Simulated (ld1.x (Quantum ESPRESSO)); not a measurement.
**Praseodymium: generating and testing a PAW potential**

Task: generate the file, and judge it by its errors in other configurations, its logarithmic derivatives, its ghosts and its cutoff.

The numbers are computed with ld1.x (Quantum ESPRESSO) 7.5 (PBEsol, scalar-relativistic, spin-unpolarised reference atom).

## 1. Starting point

The settings as typed:

```json
{
  "element": "praseodymium (Pr, Z = 59)",
  "type": "PAW",
  "frozen core": "[Kr] 4d10",
  "valence charge": "13",
  "reference configuration": "4f3 5s2 5p6 5d0 6s2 6p0",
  "partial waves": "5s (bound): rcut 2.50, rcutus 2.80 bohr; 6s (bound): rcut 2.50, rcutus 2.80 bohr; 5p (bound): rcut 3.15, rcutus 3.35 bohr; 6p (bound, empty): rcut 3.15, rcutus 3.35 bohr; 5d (bound, empty): rcut 2.90, rcutus 3.50 bohr; 5d channel at 1.75 Ry: rcut 2.90, rcutus 3.50 bohr; 4f (bound): rcut 0.80, rcutus 0.95 bohr; 4f channel at 3.6 Ry: rcut 0.80, rcutus 0.95 bohr",
  "local potential": "all-electron potential smoothed inside 2.70 bohr (lloc = -2)",
  "core correction": "a·sin(br)/r model core, default radius (core density twice the valence density)",
  "augmentation charge": "BG, radius 0.75 bohr"
}
```

## 2. Generation

File Pr.in:

```
 &input
   title='Pr', zed=59., rel=1, dft='PBESOL', iswitch=3,
   config='[Xe] 4f3 5d0 6s2 6p0',
   nld=4, rlderiv=3.80, eminld=-5.0, emaxld=5.0, deld=0.02
 /
 &inputp
   pseudotype=3, lpaw=.true., tm=.true., lloc=-2, rcloc=2.70,
   nlcc=.true.,
   which_augfun='BG', rmatch_augfun=0.75,
   file_pseudopw='Pr.UPF', file_wfcaegen='ae.wfc', file_wfcncgen='nc.wfc', file_beta='beta', file_chi='chi', file_wfcusgen='us.wfc'
 /
8
5S  1  0   2.00   0.00  2.50  2.80  0.0
6S  2  0   2.00   0.00  2.50  2.80  0.0
5P  2  1   6.00   0.00  3.15  3.35  0.0
6P  3  1   0.00   0.00  3.15  3.35  0.0
5D  3  2   0.00   0.00  2.90  3.50  0.0
5D  3  2   0.00   1.75  2.90  3.50  0.0
4F  4  3   3.00   0.00  0.80  0.95  0.0
4F  4  3   0.00   3.60  0.80  0.95  0.0
 &test
   configts(1)='4f3 5s2 5p6 5d0 6s2 6p0'
 /
```

Started as:

```console
$ ld1.x < Pr.in > Pr.out
```

Output in Pr.out (without the banner and most projector matrices):

```text
     Program LD1 v.7.5
     --------------------------- All-electron run ----------------------------

     Pr
     scalar relativistic calculation

     atomic number is 59.00
     dft =PBESOL   lsd =0 sic =0 latt =0  beta=0.20 tr2=1.0E-14
     Exchange-correlation= PBESOL
                           (   1   4  10   8   0   0   0)
     mesh =1255 r(mesh) =  99.23220 a.u. xmin = -7.00 dx = 0.01250
     1 Ry =  13.60569312 eV, c = 137.03599908

     n l     nl                  e(Ry)          e(Ha)          e(eV)
     1 0     1S 1( 2.00)     -3072.1539     -1536.0769    -41798.7829
     2 0     2S 1( 2.00)      -494.2551      -247.1276     -6724.6834
     2 1     2P 1( 6.00)      -442.2965      -221.1482     -6017.7504
     3 0     3S 1( 2.00)      -106.6148       -53.3074     -1450.5681
     3 1     3P 1( 6.00)       -90.1608       -45.0804     -1226.7005
     4 0     4S 1( 2.00)       -21.1759       -10.5880      -288.1133
     4 1     4P 1( 6.00)       -15.8000        -7.9000      -214.9693
     3 2     3D 1(10.00)       -67.0515       -33.5258      -912.2826
     5 0     5S 1( 2.00)        -2.8701        -1.4350       -39.0492
     5 1     5P 1( 6.00)        -1.5785        -0.7893       -21.4767
     4 2     4D 1(10.00)        -8.1145        -4.0572      -110.4033
     4 3     4F 1( 3.00)        -0.0943        -0.0471        -1.2830
     5 2     5D 1( 0.00)        -0.1497        -0.0748        -2.0363
     6 0     6S 1( 2.00)        -0.2557        -0.1279        -3.4796
     6 1     6P 1( 0.00)        -0.0904        -0.0452        -1.2296

     final scf error:  1.5E-15 reached in  39 iterations

     Etot =  -18467.791929 Ry,   -9233.895964 Ha, -251267.109643 eV

     Ekin =   19613.832226 Ry,    9806.916113 Ha,  266859.782233 eV
     Encl =  -44813.242540 Ry,  -22406.621270 Ha, -609715.225847 eV
     Eh   =    7156.213739 Ry,    3578.106869 Ha,   97365.248053 eV
     Exc  =    -424.595354 Ry,    -212.297677 Ha,   -5776.914083 eV

     normalization and overlap integrals

     s(1S/1S) =  1.000000  <r> =   0.0241  <r2> =    0.0008  r(max) =   0.0153
     s(2S/2S) =  1.000000  <r> =   0.1031  <r2> =    0.0125  r(max) =   0.0872
     s(2P/2P) =  1.000000  <r> =   0.0906  <r2> =    0.0100  r(max) =   0.0705
     s(3S/3S) =  1.000000  <r> =   0.2725  <r2> =    0.0848  r(max) =   0.2491
     s(3P/3P) =  1.000000  <r> =   0.2706  <r2> =    0.0848  r(max) =   0.2429
     s(4S/4S) =  1.000000  <r> =   0.6226  <r2> =    0.4374  r(max) =   0.5755
     s(4P/4P) =  1.000000  <r> =   0.6596  <r2> =    0.4948  r(max) =   0.6050
     s(3D/3D) =  1.000000  <r> =   0.2476  <r2> =    0.0722  r(max) =   0.2014
     s(5S/5S) =  1.000000  <r> =   1.5069  <r2> =    2.5548  r(max) =   1.3464
     s(5P/5P) =  1.000000  <r> =   1.7670  <r2> =    3.5501  r(max) =   1.5257
     s(4D/4D) =  1.000000  <r> =   0.7275  <r2> =    0.6144  r(max) =   0.6360
     s(4F/4F) =  1.000002  <r> =   1.2087  <r2> =    2.1531  r(max) =   0.6942
     s(5D/5D) =  1.000000  <r> =   3.3165  <r2> =   13.6065  r(max) =   2.2761
     s(6S/6S) =  1.000000  <r> =   4.4766  <r2> =   22.6983  r(max) =   3.8476
     s(6P/6P) =  1.000000  <r> =   6.1117  <r2> =   42.8330  r(max) =   5.0655

     ------------------------ End of All-electron run ------------------------

     --------------------- Generating PAW atomic setup --------------------

      Generating local potential from pseudized AE potential:
      Matching radius rcloc =   2.7000
      Enforcing V''(0)=0 (lloc=-2)

      Local pseudo, rcloc= 2.711 Estimated cut-off energy=     4.43 Ry

      Computing core charge for nlcc:

       r > 1.04 : true rho core
       r < 1.04 : rho core = a sin(br)/r    a=  19.95  b=   2.60

      Integrated core pseudo-charge :  10.20
      Wfc-us  5S rcutus= 2.780  Estimated cut-off energy=     7.40 Ry
      Wfc-us  6S rcutus= 2.780  Estimated cut-off energy=    15.07 Ry
      Wfc-us  5P rcutus= 3.312  Estimated cut-off energy=     8.02 Ry
      Wfc-us  6P rcutus= 3.312  Estimated cut-off energy=    15.04 Ry
      Wfc-us  5D rcutus= 3.481  Estimated cut-off energy=     9.44 Ry
      Wfc-us  5D rcutus= 3.481  Estimated cut-off energy=     8.85 Ry
      Wfc-us  4F rcutus= 0.949  Estimated cut-off energy=   171.66 Ry
      Wfc-us  4F rcutus= 0.949  Estimated cut-off energy=   191.86 Ry

     Required augmentation: BG   radius:    0.750000
     Message from routine us2paw:
     WARNING: using Bloechl style augmentation functions is not a good idea, as analytical overlap are not implemented in pwscf: use BESSEL or GAUSS instead.
     Message from routine us2paw:
     WARNING: using Bloechl style augmentation functions is not a good idea, as analytical overlap are not implemented in pwscf: use BESSEL or GAUSS instead.
     Message from routine us2paw:
     WARNING: using Bloechl style augmentation functions is not a good idea, as analytical overlap are not implemented in pwscf: use BESSEL or GAUSS instead.
     Message from routine us2paw:
     WARNING: using Bloechl style augmentation functions is not a good idea, as analytical overlap are not implemented in pwscf: use BESSEL or GAUSS instead.
     [... 1 repeated line left out ...]
     WARNING: using Bloechl style augmentation functions is not a good idea, as analytical overlap are not implemented in pwscf: use BESSEL or GAUSS instead.
     [... 1 repeated line left out ...]
     WARNING: using Bloechl style augmentation functions is not a good idea, as analytical overlap are not implemented in pwscf: use BESSEL or GAUSS instead.
     [... 1 repeated line left out ...]
     WARNING: using Bloechl style augmentation functions is not a good idea, as analytical overlap are not implemented in pwscf: use BESSEL or GAUSS instead.
     [... 1 repeated line left out ...]
     WARNING: using Bloechl style augmentation functions is not a good idea, as analytical overlap are not implemented in pwscf: use BESSEL or GAUSS instead.
     [... 1 repeated line left out ...]
     WARNING: using Bloechl style augmentation functions is not a good idea, as analytical overlap are not implemented in pwscf: use BESSEL or GAUSS instead.
     [... 1 repeated line left out ...]
     WARNING: using Bloechl style augmentation functions is not a good idea, as analytical overlap are not implemented in pwscf: use BESSEL or GAUSS instead.
     [... 1 repeated line left out ...]
     WARNING: using Bloechl style augmentation functions is not a good idea, as analytical overlap are not implemented in pwscf: use BESSEL or GAUSS instead.
     [... 1 repeated line left out ...]
     WARNING: using Bloechl style augmentation functions is not a good idea, as analytical overlap are not implemented in pwscf: use BESSEL or GAUSS instead.
     [... 1 repeated line left out ...]
     WARNING: using Bloechl style augmentation functions is not a good idea, as analytical overlap are not implemented in pwscf: use BESSEL or GAUSS instead.
     [... 1 repeated line left out ...]
     WARNING: using Bloechl style augmentation functions is not a good idea, as analytical overlap are not implemented in pwscf: use BESSEL or GAUSS instead.
     [... 1 repeated line left out ...]
     WARNING: using Bloechl style augmentation functions is not a good idea, as analytical overlap are not implemented in pwscf: use BESSEL or GAUSS instead.
     [... 1 repeated line left out ...]
     WARNING: using Bloechl style augmentation functions is not a good idea, as analytical overlap are not implemented in pwscf: use BESSEL or GAUSS instead.
     [... 1 repeated line left out ...]
     WARNING: using Bloechl style augmentation functions is not a good idea, as analytical overlap are not implemented in pwscf: use BESSEL or GAUSS instead.
     [... 1 repeated line left out ...]
     WARNING: using Bloechl style augmentation functions is not a good idea, as analytical overlap are not implemented in pwscf: use BESSEL or GAUSS instead.
     [... 1 repeated line left out ...]
     WARNING: using Bloechl style augmentation functions is not a good idea, as analytical overlap are not implemented in pwscf: use BESSEL or GAUSS instead.
     [... 1 repeated line left out ...]
     WARNING: using Bloechl style augmentation functions is not a good idea, as analytical overlap are not implemented in pwscf: use BESSEL or GAUSS instead.
     [... 1 repeated line left out ...]
     WARNING: using Bloechl style augmentation functions is not a good idea, as analytical overlap are not implemented in pwscf: use BESSEL or GAUSS instead.
     [... 1 repeated line left out ...]
     WARNING: using Bloechl style augmentation functions is not a good idea, as analytical overlap are not implemented in pwscf: use BESSEL or GAUSS instead.
     [... 1 repeated line left out ...]
     WARNING: using Bloechl style augmentation functions is not a good idea, as analytical overlap are not implemented in pwscf: use BESSEL or GAUSS instead.
     [... 1 repeated line left out ...]
     WARNING: using Bloechl style augmentation functions is not a good idea, as analytical overlap are not implemented in pwscf: use BESSEL or GAUSS instead.
     [... 1 repeated line left out ...]
     WARNING: using Bloechl style augmentation functions is not a good idea, as analytical overlap are not implemented in pwscf: use BESSEL or GAUSS instead.
     [... 1 repeated line left out ...]
     WARNING: using Bloechl style augmentation functions is not a good idea, as analytical overlap are not implemented in pwscf: use BESSEL or GAUSS instead.
     [... 1 repeated line left out ...]
     WARNING: using Bloechl style augmentation functions is not a good idea, as analytical overlap are not implemented in pwscf: use BESSEL or GAUSS instead.
     [... 1 repeated line left out ...]
     WARNING: using Bloechl style augmentation functions is not a good idea, as analytical overlap are not implemented in pwscf: use BESSEL or GAUSS instead.
     Gaussians generated with zeta:    57.506944

     Estimated PAW energy = -500.991295 Ryd

     The PAW screened D coefficients
    -0.81542     0.43830     0.00000     0.00000     0.00000     0.00000
     0.00000     0.00000
     0.43830     0.06056     0.00000     0.00000     0.00000     0.00000
     0.00000     0.00000
     0.00000     0.00000    -1.18168     0.01727     0.00000     0.00000
     0.00000     0.00000
     0.00000     0.00000     0.01727    -0.31725     0.00000     0.00000
     0.00000     0.00000
     0.00000     0.00000     0.00000     0.00000    -0.15437    -0.01899
     0.00000     0.00000
     0.00000     0.00000     0.00000     0.00000    -0.01899     0.24410
     0.00000     0.00000
     0.00000     0.00000     0.00000     0.00000     0.00000     0.00000
   -12.13996    -6.87880
     0.00000     0.00000     0.00000     0.00000     0.00000     0.00000
    -6.87880    -5.55493

     The PAW descreened D coefficients (US)
    -2.83385    -6.80480     0.00000     0.00000     0.00000     0.00000
     0.00000     0.00000
    -6.80480    -6.08561     0.00000     0.00000     0.00000     0.00000
     0.00000     0.00000
     0.00000     0.00000     8.76507    -4.54654     0.00000     0.00000
     0.00000     0.00000
     0.00000     0.00000    -4.54654    -6.98800     0.00000     0.00000
     0.00000     0.00000
     0.00000     0.00000     0.00000     0.00000     2.75686     3.77225
     0.00000     0.00000
     0.00000     0.00000     0.00000     0.00000     3.77225     3.09091
     0.00000     0.00000
     0.00000     0.00000     0.00000     0.00000     0.00000     0.00000
    -7.72265    -3.55045
     0.00000     0.00000     0.00000     0.00000     0.00000     0.00000
    -3.55045    -2.52045

     ------------------- End of pseudopotential generation -------------------

     [... the all-electron block is printed once more ...]


     Computing logarithmic derivative in   3.82375
     Computing logarithmic derivative in   3.82375
     Computing the partial wave expansion
     R is outside the sphere for l=    0 j= 0.00
     R is outside the sphere for l=    0 j= 0.00
     R is outside the sphere for l=    1 j= 0.00
     R is outside the sphere for l=    1 j= 0.00
     R is outside the sphere for l=    2 j= 0.00
     R is outside the sphere for l=    2 j= 0.00
     R is outside the sphere for l=    3 j= 0.00
     R is outside the sphere for l=    3 j= 0.00

     ---------------------- Testing the pseudopotential ----------------------

     Pr
     scalar relativistic calculation

     atomic number is 59.00   valence charge is 13.00
     dft = SLA  PW   PSX  PSC   lsd =0 sic =0 latt =0  beta=0.20 tr2=1.0E-14
     mesh =1255 r(mesh) =  99.23220 xmin = -7.00 dx = 0.01250

     n l     nl             e AE (Ry)        e PS (Ry)    De AE-PS (Ry)
     4 3     4F   1( 3.00)       -0.09430       -0.09445        0.00016
     1 0     5S   1( 2.00)       -2.87007       -2.87018        0.00012
     2 1     5P   1( 6.00)       -1.57851       -1.57864        0.00013
     3 2     5D   1( 0.00)       -0.14966       -0.14973        0.00007
     2 0     6S   1( 2.00)       -0.25575       -0.25578        0.00003
     3 1     6P   1( 0.00)       -0.09037       -0.09040        0.00003

     eps = 2.5E-15  iter = 13

     Etot =  -18467.791929 Ry,   -9233.895964 Ha, -251267.109643 eV
     Etotps =  -500.991297 Ry,    -250.495649 Ha,   -6816.333847 eV

     Ekin =     181.596560 Ry,      90.798280 Ha,    2470.747065 eV
     Encl =    -339.956475 Ry,    -169.978237 Ha,   -4625.343473 eV
     Ehrt =      81.963693 Ry,      40.981847 Ha,    1115.172859 eV
     Ecxc =    -424.595075 Ry,    -212.297538 Ha,   -5776.910297 eV
     (Ecc =     -19.305167 Ry,      -9.652584 Ha,    -262.660183 eV)

     ---------------------- End of pseudopotential test ----------------------
```

It took 1.8 s on 1 thread of Neoverse-V2, shared host. This counts the later configuration tests of the new file too.

All-electron and pseudo partial waves u(r) = r·R(r), from the program's wave files:

```
r (bohr)    6s AE    6s PS
   0.175   0.0940   0.2206
   0.350  -0.0606   0.4155
   0.525  -0.1471   0.5629
   0.700  -0.0176   0.6484
   0.875   0.1387   0.6668
   1.050   0.2301   0.6222
   1.225   0.2461   0.5263
   1.400   0.2047   0.3960
   1.575   0.1281   0.2496
   1.750   0.0348   0.1037
   1.925  -0.0623  -0.0296
   2.100  -0.1550  -0.1435
   2.275  -0.2387  -0.2367
   2.450  -0.3112  -0.3116
   2.625  -0.3720  -0.3722
   2.800  -0.4215  -0.4215
   2.975  -0.4606  -0.4606
   3.150  -0.4904  -0.4904
   3.325  -0.5120  -0.5120
   3.500  -0.5263  -0.5263
   3.675  -0.5343  -0.5343
   3.850  -0.5368  -0.5368
   4.025  -0.5344  -0.5344
   4.200  -0.5281  -0.5281
   4.375  -0.5183  -0.5183
   4.550  -0.5056  -0.5056
```

(Part 1 of 2 ends here.)
